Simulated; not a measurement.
# LuTe3: a trial structure relaxed, part 2 of 4

The task: take a trial cell of LuTe3 to zero force and stress.

DFT PBE, scalar-relativistic, plane waves, PAW.

## Step 3: Coarse relaxation

input.yaml reads:

```yaml
crystal:
  lattice:
    - [4.99536592, 0.0, 0.0]
    - [-2.49768296, 4.32611379, 0.0]
    - [0.0, 0.0, 6.48740266]
  atoms:
    - { symbol: Lu, position: [0.0, 0.0, 0.5] }
    - { symbol: Te, position: [0.5, 0.0, 0.0] }
    - { symbol: Te, position: [0.0, 0.5, 0.0] }
    - { symbol: Te, position: [0.5, 0.5, 0.0] }
basis:
  ecutwfc: 420
kpoints:
  mp_grid: { grid: [6, 6, 4] }
hamiltonian:
  xc: pbe
scf:
  occupations: { method: gaussian, width: 0.1 }
  lower_state_search: "off"
output:
  forces: true
  stress: true
  eigenvalues: true
relax:
  adjacent_minimum: "off"
  f_tol: 0.04
  max_steps: 70
  cell: { stress_tol: 0.4 }
```

Started as:

```sh
$ dft run input.yaml --threads 1 --pin off --max-ram 2560MiB --backend cpu --events-out ev --progress --plain --runs-dir out
```

Output:

```text
Warning: RAYON_NUM_THREADS=1 ignored (pool sized by the plan → 1); use --threads N
Engine: dft, x86_64-unknown-linux-gnu
Pseudopotentials: kind: paw
Pseudopotential: Lu, paw, valence charge 25, recommended cutoff 420 eV (normal), Lu.paw
Pseudopotential: Te, paw, valence charge 16, recommended cutoff 420 eV (normal), Te.paw
Functional definition: PBE
  parameter kappa = 0.804
  parameter beta = 0.06672455060314922
  exchange = pbe_x(kappa = kappa, mu = beta*pi^2/3)
  correlation = pbe_c(beta = beta)
Crystal: 4 atoms, lattice volume = 140.196 Å³
Basis set: ecut = 420 eV, 2739 PW (Γ), exchange–correlation on 72×72×90 points (8 copies of the dense FFT grid, shifted against one another)
Bands: 44, of which v1, the nominal top of the filled ones, is band 37 counted from 1 (36 counted from 0)
Symmetry: 24 space group operations
Space group: P6/mmm (ITA 191), of the structure as read, at distance tolerance 5.2e-5 Å
k-points: 21 of 144
Non-local potential: Lu, projectors of the file, l = 0: 3, l = 1: 2, l = 2: 2, l = 3: 3
Non-local potential: Te, projectors of the file, l = 0: 2, l = 1: 2, l = 2: 2, l = 3: 2
PAW form: soft (Blöchl's): semilocal exchange-correlation on the pseudo side does not see the compensation charge
PAW one-centre angular grid: Lu, 590 points (default); XC on 64 Gauss nodes
PAW one-centre angular grid: Te, 590 points (default); XC on 64 Gauss nodes
Initial density: superposition of atomic densities (neutral atoms: chi_scale 0, normalization atom), corrected by the library's trained network
Initial wavefunctions: pseudopotential atomic-orbital guess
Functional: x = pbe(κ = 0.804, μ = 0.2195149727645171), c = pbe(β = 0.06672455060314922)
SCF iter   1: F=—  HF=-35662.993750 eV  |F-HF|=—  |Δ(HF+E_count)|=         —  Δρ=6.88e-3  dr2=4.19e-1  ethr=1.77e-3  ⟨swp⟩=9.2  Hψ=4349  notcnv=0
preconditioner: auto → LDOS  [metal: Δε(μ)=0.098 eV  Ē_g=8.484 eV  σ=0.100 eV  W_gap=0.49  n_scr=34 (ndim 8)  ℏωp=18.6 eV  f_vac=0.057  D(μ)=1.89/eV (n_scr^D=8)  β→1.0]
SCF iter   2: F=—  HF=-35662.907568 eV  |F-HF|=—  |Δ(HF+E_count)|=   8.62e-2  Δρ=4.72e-3  dr2=5.68e-2  ethr=5.74e-4  ⟨swp⟩=3.7  Hψ=1511  notcnv=0  defer=30
SCF iter   3: F=—  HF=-35662.901887 eV  |F-HF|=—  |Δ(HF+E_count)|=   5.68e-3  Δρ=1.84e-3  dr2=1.80e-2  ethr=7.77e-5  ⟨swp⟩=2.1  Hψ=1841  notcnv=0  defer=28
SCF iter   4: F=—  HF=-35662.901750 eV  |F-HF|=—  |Δ(HF+E_count)|=   1.36e-4  Δρ=1.55e-3  dr2=3.11e-3  ethr=2.46e-5  ⟨swp⟩=2.1  Hψ=1724  notcnv=0  defer=27
SCF iter   5: F=—  HF=-35662.898020 eV  |F-HF|=—  |Δ(HF+E_count)|=   3.73e-3  Δρ=3.12e-4  dr2=2.06e-4  ethr=4.25e-6  ⟨swp⟩=3.0  Hψ=1955  notcnv=0  defer=24
SCF iter   6: F=—  HF=-35662.898102 eV  |F-HF|=—  |Δ(HF+E_count)|=   8.21e-5  Δρ=1.37e-4  dr2=4.43e-5  ethr=2.82e-7  ⟨swp⟩=2.0  Hψ=1647  notcnv=0  defer=24
SCF iter   7: F=—  HF=-35662.898083 eV  |F-HF|=—  |Δ(HF+E_count)|=   1.94e-5  Δρ=3.78e-5  dr2=3.01e-6  ethr=6.07e-8  ⟨swp⟩=2.0  Hψ=1242  notcnv=0  defer=24
SCF iter   8: F=—  HF=-35662.898085 eV  |F-HF|=—  |Δ(HF+E_count)|=   2.24e-6  Δρ=8.07e-6  dr2=1.09e-7  ethr=4.12e-9  ⟨swp⟩=2.0  Hψ=1629  notcnv=0  defer=24
SCF iter   9: F=-35662.898085 eV  HF=-35662.898085 eV  |F-HF|=2.55e-9  |Δ(HF+E_count)|=   1.27e-7  Δρ=2.06e-6  dr2=8.19e-9  ethr=1.37e-10  ⟨swp⟩=13.3  Hψ=5656  notcnv=0
SCF 1 converged in 9 iterations: F = -35662.898085 eV  dr2 = 8.19e-9
relax step   1: F+E_penalty+E_count = -35662.89808516 eV  Δ(F+E_penalty+E_count) = +0.000e0 eV  max|allowed force component| = 3.484e-30 eV/Å  Δτ_max = 0.0000 Å  P = +31.731 GPa  Ω = 140.196 Å³  (9 SCF iters, dr2 threshold 1.00e-7 eV, accepted)
Crystal: 4 atoms, lattice volume = 153.203 Å³
Basis set: ecut = 420 eV, 3039 PW (Γ), exchange–correlation on 72×72×90 points (8 copies of the dense FFT grid, shifted against one another)
Initial density: handed on by an earlier stage of this run
Initial wavefunctions: those handed on with the density
iter 1 solved again at ethr=1.33e-4 eV; its pass at ethr=3.10e-3 eV (dr2=9.75e-2 eV) is discarded
SCF iter   1: F=—  HF=-35666.390546 eV  |F-HF|=—  |Δ(HF+E_count)|=         —  Δρ=4.98e-3  dr2=1.00e-1  ethr=1.33e-4  ⟨swp⟩=2.7  Hψ=7013  notcnv=0
preconditioner: auto → LDOS  [metal: Δε(μ)=0.034 eV  Ē_g=8.108 eV  σ=0.100 eV  W_gap=0.19  n_scr=40 (ndim 8)  ℏωp=17.7 eV  f_vac=0.080  D(μ)=2.56/eV (n_scr^D=20)  β→1.0]
SCF iter   2: F=—  HF=-35666.372214 eV  |F-HF|=—  |Δ(HF+E_count)|=   1.83e-2  Δρ=2.50e-3  dr2=8.57e-3  ethr=1.33e-4  ⟨swp⟩=3.9  Hψ=2517  notcnv=0
SCF iter   3: F=—  HF=-35666.377822 eV  |F-HF|=—  |Δ(HF+E_count)|=   5.61e-3  Δρ=2.20e-3  dr2=7.11e-3  ethr=1.17e-5  ⟨swp⟩=3.1  Hψ=2566  notcnv=0  defer=1
SCF iter   4: F=—  HF=-35666.370214 eV  |F-HF|=—  |Δ(HF+E_count)|=   7.61e-3  Δρ=5.01e-4  dr2=5.36e-4  ethr=9.73e-6  ⟨swp⟩=3.0  Hψ=2207  notcnv=0  defer=3
SCF iter   5: F=—  HF=-35666.369963 eV  |F-HF|=—  |Δ(HF+E_count)|=   2.51e-4  Δρ=1.52e-4  dr2=7.24e-5  ethr=7.34e-7  ⟨swp⟩=3.1  Hψ=2538  notcnv=0
SCF iter   6: F=—  HF=-35666.369957 eV  |F-HF|=—  |Δ(HF+E_count)|=   5.07e-6  Δρ=4.10e-5  dr2=3.81e-6  ethr=9.92e-8  ⟨swp⟩=3.1  Hψ=1851  notcnv=0
SCF iter   7: F=—  HF=-35666.369959 eV  |F-HF|=—  |Δ(HF+E_count)|=   1.52e-6  Δρ=1.31e-5  dr2=4.54e-7  ethr=5.22e-9  ⟨swp⟩=3.0  Hψ=2370  notcnv=0
SCF iter   8: F=-35666.369959 eV  HF=-35666.369959 eV  |F-HF|=6.21e-9  |Δ(HF+E_count)|=   5.98e-8  Δρ=4.81e-6  dr2=7.07e-8  ethr=5.48e-10  ⟨swp⟩=13.5  Hψ=6365  notcnv=0
SCF 2 converged in 8 iterations: F = -35666.369959 eV  dr2 = 7.07e-8
relax step   2: F+E_penalty+E_count = -35666.36995907 eV  Δ(F+E_penalty+E_count) = -3.472e0 eV  max|allowed force component| = 2.416e-30 eV/Å  Δτ_max = 0.0000 Å  P = +17.720 GPa  Ω = 153.203 Å³  energy of the carried Pulay correction = -3.061e-3 eV  (8 SCF iters, dr2 threshold 4.00e-7 eV, accepted)
Crystal: 4 atoms, lattice volume = 164.719 Å³
Basis set: ecut = 420 eV, 3147 PW (Γ), exchange–correlation on 72×72×90 points (8 copies of the dense FFT grid, shifted against one another)
iter 1 solved again at ethr=6.47e-5 eV; its pass at ethr=3.10e-3 eV (dr2=4.72e-2 eV) is discarded
SCF iter   1: F=—  HF=-35668.412843 eV  |F-HF|=—  |Δ(HF+E_count)|=         —  Δρ=3.99e-3  dr2=4.93e-2  ethr=6.47e-5  ⟨swp⟩=3.1  Hψ=7921  notcnv=0
preconditioner: auto → LDOS  [insulator: Δε(μ)=0.136 eV  Ē_g=7.866 eV  σ=0.100 eV  W_gap=0.51  n_scr=28 (ndim 8)  ℏωp=17.1 eV  f_vac=0.122  D(μ)=1.86/eV (n_scr^D=8)  ε∞_Penn≈5.7  β→1.0]
SCF iter   2: F=—  HF=-35668.405801 eV  |F-HF|=—  |Δ(HF+E_count)|=   7.04e-3  Δρ=2.07e-3  dr2=5.53e-3  ethr=6.47e-5  ⟨swp⟩=3.7  Hψ=2493  notcnv=0
SCF iter   3: F=—  HF=-35668.408343 eV  |F-HF|=—  |Δ(HF+E_count)|=   2.54e-3  Δρ=1.53e-3  dr2=3.59e-3  ethr=7.57e-6  ⟨swp⟩=3.0  Hψ=2648  notcnv=0  defer=7
SCF iter   4: F=—  HF=-35668.404010 eV  |F-HF|=—  |Δ(HF+E_count)|=   4.33e-3  Δρ=4.10e-4  dr2=4.14e-4  ethr=4.92e-6  ⟨swp⟩=3.0  Hψ=2210  notcnv=0  defer=9
SCF iter   5: F=—  HF=-35668.403931 eV  |F-HF|=—  |Δ(HF+E_count)|=   7.90e-5  Δρ=1.21e-4  dr2=4.18e-5  ethr=5.68e-7  ⟨swp⟩=3.0  Hψ=2361  notcnv=0  defer=9
SCF iter   6: F=—  HF=-35668.403945 eV  |F-HF|=—  |Δ(HF+E_count)|=   1.32e-5  Δρ=2.79e-5  dr2=1.88e-6  ethr=5.73e-8  ⟨swp⟩=3.0  Hψ=1826  notcnv=0  defer=9
SCF iter   7: F=-35668.403946 eV  HF=-35668.403946 eV  |F-HF|=1.06e-8  |Δ(HF+E_count)|=   1.39e-6  Δρ=5.66e-6  dr2=1.27e-7  ethr=5.48e-10  ⟨swp⟩=14.4  Hψ=6599  notcnv=0
SCF 3 converged in 7 iterations: F = -35668.403946 eV  dr2 = 1.27e-7
relax step   3: F+E_penalty+E_count = -35668.40394603 eV  Δ(F+E_penalty+E_count) = -2.034e0 eV  max|allowed force component| = 2.498e-30 eV/Å  Δτ_max = 0.0000 Å  P = +9.243 GPa  Ω = 164.719 Å³  energy of the carried Pulay correction = -5.619e-3 eV  (7 SCF iters, dr2 threshold 4.00e-7 eV, accepted)
[... from here on, the SCF cycles and remarks between the steps are left out ...]
relax step   4: F+E_penalty+E_count = -35669.53032389 eV  Δ(F+E_penalty+E_count) = -1.126e0 eV  max|allowed force component| = 7.363e-30 eV/Å  Δτ_max = 0.0000 Å  P = +3.710 GPa  Ω = 173.646 Å³  energy of the carried Pulay correction = -7.570e-3 eV  (7 SCF iters, dr2 threshold 4.00e-7 eV, accepted)
relax step   5: F+E_penalty+E_count = -35670.07352837 eV  Δ(F+E_penalty+E_count) = -5.432e-1 eV  max|allowed force component| = 3.155e-30 eV/Å  Δτ_max = 0.0000 Å  P = +0.476 GPa  Ω = 175.189 Å³  energy of the carried Pulay correction = -8.100e-3 eV  (8 SCF iters, dr2 threshold 4.00e-7 eV, accepted)
relax step   6: F+E_penalty+E_count = -35670.46356100 eV  Δ(F+E_penalty+E_count) = -3.900e-1 eV  max|allowed force component| = 5.884e-29 eV/Å  Δτ_max = 0.0000 Å  P = -1.025 GPa  Ω = 170.003 Å³  energy of the carried Pulay correction = -7.309e-3 eV  (7 SCF iters, dr2 threshold 4.00e-7 eV, accepted)
relax step   7: F+E_penalty+E_count = -35670.86628533 eV  Δ(F+E_penalty+E_count) = -4.027e-1 eV  max|allowed force component| = 1.367e-29 eV/Å  Δτ_max = 0.0000 Å  P = -1.833 GPa  Ω = 162.898 Å³  energy of the carried Pulay correction = -6.074e-3 eV  (7 SCF iters, dr2 threshold 4.00e-7 eV, accepted)
relax step   8: F+E_penalty+E_count = -35671.31759631 eV  Δ(F+E_penalty+E_count) = -4.513e-1 eV  max|allowed force component| = 1.052e-29 eV/Å  Δτ_max = 0.0000 Å  P = -2.366 GPa  Ω = 154.541 Å³  energy of the carried Pulay correction = -4.491e-3 eV  (7 SCF iters, dr2 threshold 4.00e-7 eV, accepted)
relax step   9: F+E_penalty+E_count = -35671.77051310 eV  Δ(F+E_penalty+E_count) = -4.529e-1 eV  max|allowed force component| = 2.426e-29 eV/Å  Δτ_max = 0.0000 Å  P = -2.422 GPa  Ω = 145.193 Å³  energy of the carried Pulay correction = -2.569e-3 eV  (7 SCF iters, dr2 threshold 4.00e-7 eV, accepted)
relax step  10: F+E_penalty+E_count = -35672.14454163 eV  Δ(F+E_penalty+E_count) = -3.740e-1 eV  max|allowed force component| = 2.524e-29 eV/Å  Δτ_max = 0.0000 Å  P = -1.758 GPa  Ω = 135.095 Å³  energy of the carried Pulay correction = -3.115e-4 eV  (7 SCF iters, dr2 threshold 4.00e-7 eV, accepted)
relax step  11: F+E_penalty+E_count = -35672.40359128 eV  Δ(F+E_penalty+E_count) = -2.590e-1 eV  max|allowed force component| = 1.796e-29 eV/Å  Δτ_max = 0.0000 Å  P = -0.351 GPa  Ω = 124.854 Å³  energy of the carried Pulay correction = +2.172e-3 eV  (10 SCF iters, dr2 threshold 4.00e-7 eV, accepted)
relax step  12: F+E_penalty+E_count = -35672.57949281 eV  Δ(F+E_penalty+E_count) = -1.759e-1 eV  max|allowed force component| = 3.445e-29 eV/Å  Δτ_max = 0.0000 Å  P = +0.836 GPa  Ω = 116.137 Å³  energy of the carried Pulay correction = +4.414e-3 eV  (10 SCF iters, dr2 threshold 4.00e-7 eV, accepted)
relax step  13: F+E_penalty+E_count = -35672.59141770 eV  Δ(F+E_penalty+E_count) = -1.192e-2 eV  max|allowed force component| = 1.841e-30 eV/Å  Δτ_max = 0.0000 Å  P = +0.202 GPa  Ω = 116.078 Å³  energy of the carried Pulay correction = +4.395e-3 eV  (7 SCF iters, dr2 threshold 4.00e-7 eV, accepted)
relax step  14: F+E_penalty+E_count = -35672.46225031 eV  Δ(F+E_penalty+E_count) = +1.292e-1 eV  max|allowed force component| = 3.538e-29 eV/Å  Δτ_max = 0.0000 Å  P = +0.401 GPa  Ω = 110.425 Å³  energy of the carried Pulay correction = +5.834e-3 eV  (9 SCF iters, dr2 threshold 4.00e-7 eV, rejected (line search))
relax step  15: F+E_penalty+E_count = -35672.59137589 eV  Δ(F+E_penalty+E_count) = +4.181e-5 eV  max|allowed force component| = 1.578e-29 eV/Å  Δτ_max = 0.0000 Å  P = -0.648 GPa  Ω = 115.702 Å³  energy of the carried Pulay correction = +4.443e-3 eV  (11 SCF iters, rejected (line search))
relax step  16: F+E_penalty+E_count = -35672.59904140 eV  Δ(F+E_penalty+E_count) = -7.624e-3 eV  max|allowed force component| = 2.603e-29 eV/Å  Δτ_max = 0.0000 Å  P = +0.059 GPa  Ω = 115.607 Å³  energy of the carried Pulay correction = +4.508e-3 eV  (9 SCF iters, accepted)
relax step  17: F+E_penalty+E_count = -35672.56313882 eV  Δ(F+E_penalty+E_count) = +3.590e-2 eV  max|allowed force component| = 8.480e-30 eV/Å  Δτ_max = 0.0000 Å  P = +0.660 GPa  Ω = 113.030 Å³  energy of the carried Pulay correction = +5.192e-3 eV  (8 SCF iters, dr2 threshold 4.00e-7 eV, rejected (line search))
relax step  18: F+E_penalty+E_count = -35672.59990932 eV  Δ(F+E_penalty+E_count) = -8.679e-4 eV  max|allowed force component| = 2.630e-30 eV/Å  Δτ_max = 0.0000 Å  P = -0.030 GPa  Ω = 115.220 Å³  energy of the carried Pulay correction = +4.600e-3 eV  (10 SCF iters, accepted)
relax step  19: F+E_penalty+E_count = -35672.60058535 eV  Δ(F+E_penalty+E_count) = -6.760e-4 eV  max|allowed force component| = 2.735e-29 eV/Å  Δτ_max = 0.0000 Å  P = -0.007 GPa  Ω = 115.407 Å³  energy of the carried Pulay correction = +4.555e-3 eV  (4 SCF iters, dr2 threshold 4.00e-7 eV, accepted)
relax step  20: F+E_penalty+E_count = -35672.78147930 eV  Δ(F+E_penalty+E_count) = -1.809e-1 eV  max|allowed force component| = 1.367e-29 eV/Å  Δτ_max = 0.0000 Å  P = +2.474 GPa  Ω = 115.407 Å³  stress off target by 3.72e0 GPa  SCF on the basis re-selected at this cell (its energy is not comparable with the rows above)  (8 SCF iters)
relax step  21: F+E_penalty+E_count = -35672.82583626 eV  Δ(F+E_penalty+E_count) = -4.436e-2 eV  max|allowed force component| = 1.367e-29 eV/Å  Δτ_max = 0.0000 Å  P = +0.880 GPa  Ω = 118.471 Å³  energy of the carried Pulay correction = -6.357e-4 eV  (9 SCF iters, dr2 threshold 4.00e-7 eV, accepted)
relax step  22: F+E_penalty+E_count = -35672.83275951 eV  Δ(F+E_penalty+E_count) = -6.923e-3 eV  max|allowed force component| = 1.893e-29 eV/Å  Δτ_max = 0.0000 Å  P = +0.057 GPa  Ω = 120.227 Å³  energy of the carried Pulay correction = -9.925e-4 eV  (9 SCF iters, dr2 threshold 4.00e-7 eV, accepted)
iter 1 solved again at ethr=4.62e-7 eV; its pass at ethr=3.10e-3 eV (dr2=3.38e-4 eV) is discarded
SCF iter   1: F=—  HF=-35672.832942 eV  |F-HF|=—  |Δ(HF+E_count)|=         —  Δρ=2.82e-4  dr2=2.38e-6  ethr=4.62e-7  ⟨swp⟩=4.0  Hψ=6850  notcnv=0
preconditioner: auto → Kerker (q_TF=auto, 2.511 Å⁻¹)  [metal: Δε(μ)=0.078 eV  Ē_g=7.857 eV  σ=0.100 eV  W_gap=0.38  n_scr=32 (ndim 8)  ℏωp=20.0 eV  f_vac=0.001  D(μ)=2.00/eV (n_scr^D=6)]
SCF iter   2: F=—  HF=-35672.833554 eV  |F-HF|=—  |Δ(HF+E_count)|=   6.12e-4  Δρ=1.44e-4  dr2=8.38e-7  ethr=3.26e-9  ⟨swp⟩=3.0  Hψ=2069  notcnv=0
SCF iter   3: F=—  HF=-35672.833730 eV  |F-HF|=—  |Δ(HF+E_count)|=   1.76e-4  Δρ=6.65e-5  dr2=1.55e-7  ethr=1.15e-9  ⟨swp⟩=3.0  Hψ=1810  notcnv=0
SCF iter   4: F=—  HF=-35672.833777 eV  |F-HF|=—  |Δ(HF+E_count)|=   4.71e-5  Δρ=3.92e-6  dr2=6.13e-9  ethr=2.12e-10  ⟨swp⟩=3.0  Hψ=1761  notcnv=0
SCF iter   5: F=-35672.833777 eV  HF=-35672.833777 eV  |F-HF|=3.00e-9  |Δ(HF+E_count)|=   7.26e-8  Δρ=1.22e-6  dr2=1.15e-9  ethr=3.51e-12  ⟨swp⟩=7.9  Hψ=5261  notcnv=0
SCF 23 converged in 5 iterations: F = -35672.833777 eV  dr2 = 1.15e-9
relax step  23: F+E_penalty+E_count = -35672.83377723 eV  Δ(F+E_penalty+E_count) = -1.018e-3 eV  max|allowed force component| = 3.418e-29 eV/Å  Δτ_max = 0.0000 Å  P = +0.058 GPa  Ω = 120.227 Å³  stress off target by 1.43e-1 GPa  SCF on the basis re-selected at this cell (its energy is not comparable with the rows above)  (5 SCF iters)
basis re-selected at this cell: Δ(F+E_penalty+E_count) = -1.018e-3 eV, ΔP = +0.000 GPa vs the last step (what re-selecting the basis moved, of the pressure what is left beyond the Pulay correction that the steps carried, after the strain that the cell walked since its last selection, with what the two solves' SCF thresholds leave and, on support functions, any second-order correction that the steps lacked; it is no measure of the basis error at this ecutwfc). This SCF's stress stands 1.43e-1 GPa from its target on what of the cell is left free (relax.cell.stress_tol is 4.00e-1 GPa) and its largest allowed force component is 3.42e-29 eV/Å (relax.f_tol is 4.00e-2 eV/Å): within both
SCF converged after 5 iterations
Free energy (F): -35672.833777 eV
Harris-Foulkes:  -35672.833777 eV  (|F-HF|=3.00e-9)
Internal energy: -35672.823743 eV  (E = F + TS)
E sigma→0 (E₀):  -35672.828760 eV
Entropy (-TS):   -0.010034 eV (-2.508 meV/atom)
Fermi energy:    11.681842 eV
--- Per-component energies (eV) ---
  E_band       = -758.550473
  E_kinetic    = 954.503073
  E_local      = -10545.020943  (includes V_loc(G=0)·N_el)
  E_nonlocal   = -354.193535
  E_hartree    = 5269.112940
  E_xc         = -589.982438
  E_vxc        = -569.195819  (∫ρ·V_xc dr)
  E_paw        = -21359.086379  (= ΣΔE_a)
  E_vpaw       = -782.870955  (= ΣTr[D̂ρ^β])
  E_aug_tail   = -0.000439  (compensation charges beyond the density's cutoff)
  E_ewald      = -9048.156022
  E_smearing   = -0.010034  (= −TS)
  E_closure    = -0.000000  (closes the sum)
  Σ components = -35672.833777   (vs F -35672.833777, Δ=0.00e0)
--- Forces (eV/Å), atoms counted from 1 ---
  atom   1  Lu     0.00000000    -0.00000000     0.00000000
  atom   2  Te     0.00000000    -0.00000000     0.00000000
  atom   3  Te     0.00000000     0.00000000     0.00000000
  atom   4  Te     0.00000000     0.00000000     0.00000000
  max |Σ_I F_I| component: 1.68e-29 eV/Å
--- Stress (GPa, compression-positive) ---
        0.143357      -0.000000      -0.000000
       -0.000000       0.143357       0.000000
       -0.000000       0.000000      -0.114054
  P = ⅓ Tr σ = 0.0576 GPa (0.576 kbar)
--- Band table (eV; the first three rows and the last of 21) ---
  k-point 0: bands = ["-46.0553", "-25.7705", "-25.7551", "-25.7551", "-25.7047", "-25.7047", "-25.6979", "-25.6770", "-25.6770", "-25.6750", "-25.6480", "-25.6346", "-25.6346", "-25.6297", "-25.6297", "-25.6266", "-16.7331", "-16.7331", "-16.4388", "-2.0316", "0.7901", "0.7901", "5.0117", "5.2138", "5.2399", "5.2399", "5.2438", "5.2438", "5.2735", "5.2876", "6.5168", "6.5168", "9.1562", "10.9271", "12.4528", "12.6045", "13.1508", "13.1508", "13.3903", "13.3903", "13.8150", "13.8150", "14.5280", "14.5280"]
  k-point 1: bands = ["-46.0515", "-25.7687", "-25.7543", "-25.7543", "-25.7042", "-25.7042", "-25.7008", "-25.6794", "-25.6794", "-25.6749", "-25.6394", "-25.6373", "-25.6373", "-25.6291", "-25.6201", "-25.6201", "-16.7218", "-16.7218", "-16.5466", "-1.5666", "1.2497", "1.2497", "5.1957", "5.2160", "5.2413", "5.2413", "5.2576", "5.2576", "5.2629", "5.4917", "6.7931", "6.7931", "7.5675", "10.1223", "10.1223", "10.5381", "12.8703", "13.4494", "13.4494", "13.9715", "14.0909", "14.0909", "14.4756", "14.4756"]
  k-point 2: bands = ["-46.0477", "-25.7671", "-25.7536", "-25.7536", "-25.7038", "-25.7037", "-25.7037", "-25.6818", "-25.6818", "-25.6748", "-25.6401", "-25.6401", "-25.6315", "-25.6305", "-25.6104", "-25.6104", "-16.7104", "-16.7104", "-16.6521", "-0.9574", "1.8598", "1.8598", "5.2181", "5.2192", "5.2421", "5.2421", "5.2479", "5.2763", "5.2763", "5.5557", "5.9626", "7.0957", "7.0957", "8.1482", "8.1482", "12.9681", "13.3830", "13.5712", "13.5712", "13.6494", "13.8137", "13.8137", "13.9539", "14.5184"]
  k-point 20: bands = ["-46.0477", "-25.7433", "-25.7417", "-25.7417", "-25.7112", "-25.7071", "-25.7071", "-25.6925", "-25.6925", "-25.6807", "-25.6412", "-25.6362", "-25.6362", "-25.6214", "-25.6214", "-25.6134", "-16.7109", "-16.7109", "-16.6521", "0.0340", "0.0340", "1.6504", "5.2140", "5.2197", "5.2278", "5.2278", "5.2459", "5.2738", "5.2738", "6.7939", "6.7939", "7.8738", "8.2707", "8.2707", "8.3617", "11.0007", "11.0007", "12.1173", "12.5151", "12.9093", "12.9093", "13.2874", "13.2874", "16.1242"]
--- Relaxed structure (21 steps of the walk, 18 accepted, 2 SCFs on fresh bases) ---
  F+E_penalty+E_count = -35672.83377723 eV   max|allowed force component| = 3.418e-29 eV/Å   (the final SCF, on the basis selected at the relaxed cell)
  cell:  # Å, volume = 120.2266 Å³
    - [6.298275186322047, -8.765893342035634e-33, 1.0494379353141253e-33]
    - [-3.1491375931610235, 5.454466311380061, -1.5987464802364634e-17]
    - [1.8439078854808994e-33, -2.3974663345705023e-17, 3.499667599666451]
  atoms:
    - { symbol: Lu, position: [0.0, 0.0, 0.49999999999999994] }
    - { symbol: Te, position: [0.5, -6.844461444791182e-35, -3.503131423616345e-37] }
    - { symbol: Te, position: [-5.551115123125783e-17, 0.4999999999999999, 0.0] }
    - { symbol: Te, position: [0.49999999999999994, 0.4999999999999999, 0.0] }
```

It took 2.5 min on 1 thread of Intel Xeon 6975P-C (Granite Rapids), shared host; peak memory 0.53 GiB.

The steps of the relaxation:

| step | energy from step 1 (eV/cell) | largest force component (eV/Å) | pressure (GPa) | volume (Å³) |
| --- | --- | --- | --- | --- |
| 1 | 0.0000 | 0.0000 | 31.73 | 140.20 |
| 2 | -3.4719 | 0.0000 | 17.72 | 153.20 |
| 3 | -5.5059 | 0.0000 | 9.24 | 164.72 |
| 4 | -6.6322 | 0.0000 | 3.71 | 173.65 |
| 5 | -7.1754 | 0.0000 | 0.48 | 175.19 |
| 6 | -7.5655 | 0.0000 | -1.03 | 170.00 |
| 7 | -7.9682 | 0.0000 | -1.83 | 162.90 |
| 8 | -8.4195 | 0.0000 | -2.37 | 154.54 |
| 9 | -8.8724 | 0.0000 | -2.42 | 145.19 |
| 10 | -9.2465 | 0.0000 | -1.76 | 135.09 |
| 11 | -9.5055 | 0.0000 | -0.35 | 124.85 |
| 12 | -9.6814 | 0.0000 | 0.84 | 116.14 |
| 13 | -9.6933 | 0.0000 | 0.20 | 116.08 |
| 14 | -9.5642 | 0.0000 | 0.40 | 110.43 |
| 15 | -9.6933 | 0.0000 | -0.65 | 115.70 |
| 16 | -9.7010 | 0.0000 | 0.06 | 115.61 |
| 17 | -9.6651 | 0.0000 | 0.66 | 113.03 |
| 18 | -9.7018 | 0.0000 | -0.03 | 115.22 |
| 19 | -9.7025 | 0.0000 | -0.01 | 115.41 |
| 20 | -9.8834 | 0.0000 | 2.47 | 115.41 |
| 21 | -9.9278 | 0.0000 | 0.88 | 118.47 |
| 22 | -9.9347 | 0.0000 | 0.06 | 120.23 |
| 23 | -9.9357 | 0.0000 | 0.06 | 120.23 |

Step 1 is the start. Steps 20, 23 each repeat the geometry before them on a plane-wave basis chosen anew, so the energy can jump there without any move. Steps 14, 15, 17 were tried and not accepted.

|  | before | after | change |
| --- | --- | --- | --- |
| a (Å) | 4.995 | 6.298 | +26.1 % |
| b (Å) | 4.995 | 6.298 | +26.1 % |
| c (Å) | 6.487 | 3.500 | -46.1 % |
| volume (Å³/atom) | 35.05 | 30.06 | -14.2 % |
| shortest distance (Å) | 2.498 | 3.149 | +26.1 % |
| space group (0.01 Å) | P6/mmm | P6/mmm | same |

The run keeps the 24 symmetry operations of the start, so it could not have lowered the symmetry.

(Continued in part 3 of 4.)
